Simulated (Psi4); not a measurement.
# UBHLYP/def2-SVP run of SiCNCl2 (SMILES N#C[Si](Cl)Cl)

What is the vertical doublet–quartet gap of SiCNCl2 at UBHLYP/def2-SVP? 

The calculation is run with Psi4 1.11.

4 further runs of the same task are left out: 3 that didn't finish, 1 set aside as unsound or not needed. Runs told in other sessions of the task aren't counted.

## (1) The molecule

SiCNCl2 has 5 atoms, charge 0, and is taken as a doublet. As SMILES, `N#C[Si](Cl)Cl`. Geometry: relaxed at PBE0-D4/def2-TZVP.

Bond lengths: N1–C2 1.153 Å, C2–Si3 1.837 Å, Si3–Cl4 2.030 Å, Si3–Cl5 2.030 Å. Angles: N1–C2–Si3 173.8°, C2–Si3–Cl4 108.0°, C2–Si3–Cl5 108.0°, Cl4–Si3–Cl5 112.0°.

## (2) A single-point energy at UBHLYP/def2-SVP

The input, calc.dat:

```
memory 2200 mb

molecule system {
  0 2
  N      1.201600    -1.321300     1.493500
  C      0.679800    -0.711000     0.665600
  Si    -0.019800     0.182100    -0.779800
  Cl    -1.952900    -0.397300    -0.997900
  Cl     0.141100     2.173800    -0.422800
  symmetry c1
}

set {
  basis def2-SVP
  reference uks
  puream true
  e_convergence 1e-09
  d_convergence 1e-08
  scf_type pk
  dft_radial_points 99
  dft_spherical_points 590
  maxiter 100
}

energy_value, wavefunction = energy('bhhlyp', return_wfn=True)
oeprop(wavefunction, 'DIPOLE', 'WIBERG_LOWDIN_INDICES', 'QUADRUPOLE', title='BHHLYP')
```

Run with:

```bash
$ psi4 -i calc.dat -o calc.out -n 1
```

calc.out:

```text
[...]
  Running in c1 symmetry.
[...]
  Nuclear repulsion =  295.386725315522369
[...]
  Multiplicity = 2
[...]
  Nalpha       = 31
  Nbeta        = 30
[...]
    Number of basis functions: 82
[...]
   @UKS iter   1: -1302.12684109077213   -3.64742e-01   5.93223e-03 ADIIS/DIIS
[...]
   @UKS iter  17: -1302.28145048837587    2.27374e-13   4.82143e-09 DIIS
[...]
   @S^2 Observed:                7.538464935E-01
[...]
    Orbital Energies [Eh]
    ---------------------
    Alpha Occupied:
       1A   -102.801402     2A   -102.801343     3A    -67.257663
       4A    -14.845923     5A    -10.641744     6A     -9.917231
       7A     -9.917212     8A     -7.573890     9A     -7.573885
      10A     -7.568583    11A     -7.568577    12A     -7.567778
      13A     -7.567775    14A     -5.730330    15A     -3.999201
      16A     -3.996075    17A     -3.994869    18A     -1.048665
      19A     -0.993669    20A     -0.967247    21A     -0.696598
      22A     -0.555381    23A     -0.511447    24A     -0.473187
      25A     -0.469775    26A     -0.440924    27A     -0.439452
      28A     -0.422919    29A     -0.420751    30A     -0.409187
      31A     -0.309456
[...]
  @UKS Final Energy: -1302.28145048837587
   => Energetics <=
    Nuclear Repulsion Energy =            295.3867253155223693
    One-Electron Energy =               -2383.8770901867055727
    Two-Electron Energy =                 832.2822957070667371
    DFT Exchange-Correlation Energy =     -46.0733813242593442
    Empirical Dispersion Energy =           0.0000000000000000
    VV10 Nonlocal Energy =                  0.0000000000000000
    Total Energy =                      -1302.2814504883760947
  UHF NO Occupations:
  HONO-2 :   29  A 1.9995718
  HONO-1 :   30  A 1.9987919
[...]
 Multipole Moments:
 ------------------------------------------------------------------------------------
     Multipole            Electronic (a.u.)      Nuclear  (a.u.)        Total (a.u.)
 ------------------------------------------------------------------------------------
 L = 1.  Multiply by 2.5417464519 to convert [e a0] to [Debye]
 Dipole X            :         -1.3344560            1.0854580           -0.2489980
 Dipole Y            :          1.4308775           -1.0308961            0.3999814
 Dipole Z            :         -1.5377815            0.6563652           -0.8814163
 Magnitude           :                                                    0.9994398
 L = 2.  Multiply by 1.3450342976 to convert [e a0^2] to [Debye ang]
 Quadrupole XX       :       -295.9275895          258.5447193          -37.3828702
 Quadrupole XY       :        -34.6305539           36.4113126            1.7807587
[...]
```

It took 11 s on 1 thread of Intel Xeon 6975P-C (Granite Rapids), shared host; peak memory 0.77 GiB.

## (3) The quartet: energy and forces at UBHLYP/def2-SVP

The input, calc.py:

```python
import psi4

psi4.set_memory('2200 MB')
psi4.set_num_threads(1)
psi4.core.set_output_file('ccl2nsi.out', False)

molecule = psi4.geometry("""
0 4
N      1.201600    -1.321300     1.493500
C      0.679800    -0.711000     0.665600
Si    -0.019800     0.182100    -0.779800
Cl    -1.952900    -0.397300    -0.997900
Cl     0.141100     2.173800    -0.422800
symmetry c1
""")

options = {'basis': 'def2-SVP', 'reference': 'uks', 'puream': True, 'e_convergence': 1e-09, 'd_convergence': 1e-08, 'scf_type': 'pk', 'dft_radial_points': 99, 'dft_spherical_points': 590, 'maxiter': 100}
psi4.set_options(options)

e, wfn = psi4.gradient('bhhlyp', return_wfn=True)
psi4.oeprop(wfn, 'MAYER_INDICES', 'WIBERG_LOWDIN_INDICES', 'LOWDIN_CHARGES', title='BHHLYP')
print('gradient / Eh bohr^-1')
print(e.np.round(6))
print(f'energy = {wfn.energy():.10f} Eh')
for k, v in sorted(psi4.core.scalar_variables().items()):
    print(f'{k:45s} {v:18.10f}')
```

Run with:

```bash
$ python calc.py
```

ccl2nsi.out (excerpt; [...] marks lines left out):

```text
[...]
  Running in c1 symmetry.
[...]
  Nuclear repulsion =  295.386725315522369
[...]
  Multiplicity = 4
[...]
  Nalpha       = 32
  Nbeta        = 29
[...]
    Number of basis functions: 82
[...]
   @UKS iter   1: -1301.56568356491152    1.96416e-01   9.11848e-03 ADIIS/DIIS
[...]
   @UKS iter  17: -1302.06906701725325   -2.27374e-12   8.63139e-09 DIIS
[...]
   @S^2 Observed:                3.759665144E+00
[...]
  @UKS Final Energy: -1302.06906701725325
   => Energetics <=
    Nuclear Repulsion Energy =            295.3867253155223693
    One-Electron Energy =               -2383.8785278676523376
    Two-Electron Energy =                 832.5184229148096620
    DFT Exchange-Correlation Energy =     -46.0956873799328264
    Empirical Dispersion Energy =           0.0000000000000000
    VV10 Nonlocal Energy =                  0.0000000000000000
    Total Energy =                      -1302.0690670172532464
  UHF NO Occupations:
  HONO-2 :   30  A 1.0000000
  HONO-1 :   31  A 1.0000000
[...]
 Multipole Moments:
 ------------------------------------------------------------------------------------
     Multipole            Electronic (a.u.)      Nuclear  (a.u.)        Total (a.u.)
 ------------------------------------------------------------------------------------
 L = 1.  Multiply by 2.5417464519 to convert [e a0] to [Debye]
 Dipole X            :         -1.1131189            1.0854580           -0.0276609
 Dipole Y            :          1.1671419           -1.0308961            0.1362458
 Dipole Z            :         -1.1645902            0.6563652           -0.5082251
 Magnitude           :                                                    0.5268973
[...]
  -Total Gradient:
     Atom            X                  Y                   Z
    ------   -----------------  -----------------  -----------------
       1       -0.125180865054     0.147257925824    -0.202380180275
       2        0.126641431259    -0.151428313064     0.215682994923
       3       -0.020068075319     0.020310695292    -0.017748165099
       4        0.014892050869    -0.001207417076     0.003758661730
       5        0.003709572561    -0.014928098712     0.000686819965
[...]
```

Standard output:

```text
gradient / Eh bohr^-1
[[-0.125181  0.147258 -0.20238 ]
 [ 0.126641 -0.151428  0.215683]
 [-0.020068  0.020311 -0.017748]
 [ 0.014892 -0.001207  0.003759]
 [ 0.00371  -0.014928  0.000687]]
energy = -1302.0690670173 Eh
CURRENT ENERGY                                  -1302.0690670173
CURRENT REFERENCE ENERGY                        -1302.0690670173
DD SOLVATION ENERGY                                 0.0000000000
DFT FUNCTIONAL TOTAL ENERGY                     -1302.0690670173
DFT TOTAL ENERGY                                -1302.0690670173
DFT VV10 ENERGY                                     0.0000000000
DFT XC ENERGY                                     -46.0956873799
GRID ELECTRONS ALPHA                               32.0000006521
GRID ELECTRONS BETA                                29.0000006978
GRID ELECTRONS TOTAL                               61.0000013499
NUCLEAR REPULSION ENERGY                          295.3867253155
ONE-ELECTRON ENERGY                             -2383.8785278677
PCM POLARIZATION ENERGY                             0.0000000000
PE ENERGY                                           0.0000000000
SCF ITERATION ENERGY                            -1302.0690670173
SCF ITERATIONS                                     17.0000000000
SCF TOTAL ENERGY                                -1302.0690670173
TWO-ELECTRON ENERGY                               832.5184229148
XC GRID RADIAL POINTS                              99.0000000000
XC GRID SPHERICAL POINTS                          590.0000000000
XC GRID TOTAL POINTS                           273261.0000000000
```

Run time: 14 s. Hardware: 1 thread of Intel Xeon 6975P-C (Granite Rapids), shared host; peak memory 0.76 GiB.

## (4) What came out

At UBHLYP/def2-SVP:

| quantity | value |
| --- | --- |
| doublet: total energy | -1302.28145 Eh |
| doublet: dipole moment | 2.54 D |
| doublet: HOMO energy (highest over α and β) | -8.42 eV |
| doublet: LUMO energy (lowest over α and β) | -3.00 eV |
| doublet: ⟨S²⟩ | 0.754 |
| quartet: total energy | -1302.06907 Eh |
| quartet: dipole moment | 1.34 D |
| quartet: HOMO energy (highest over α and β) | -5.75 eV |
| quartet: LUMO energy (lowest over α and β) | -5.30 eV |
| quartet: ⟨S²⟩ | 3.760 |
| quartet: largest force on an atom | 15.035 eV/Å |
| vertical energy of the quartet above the doublet | 5.779 eV |

In words: At this shape the quartet lies 5.78 eV (133 kcal/mol) above the doublet.
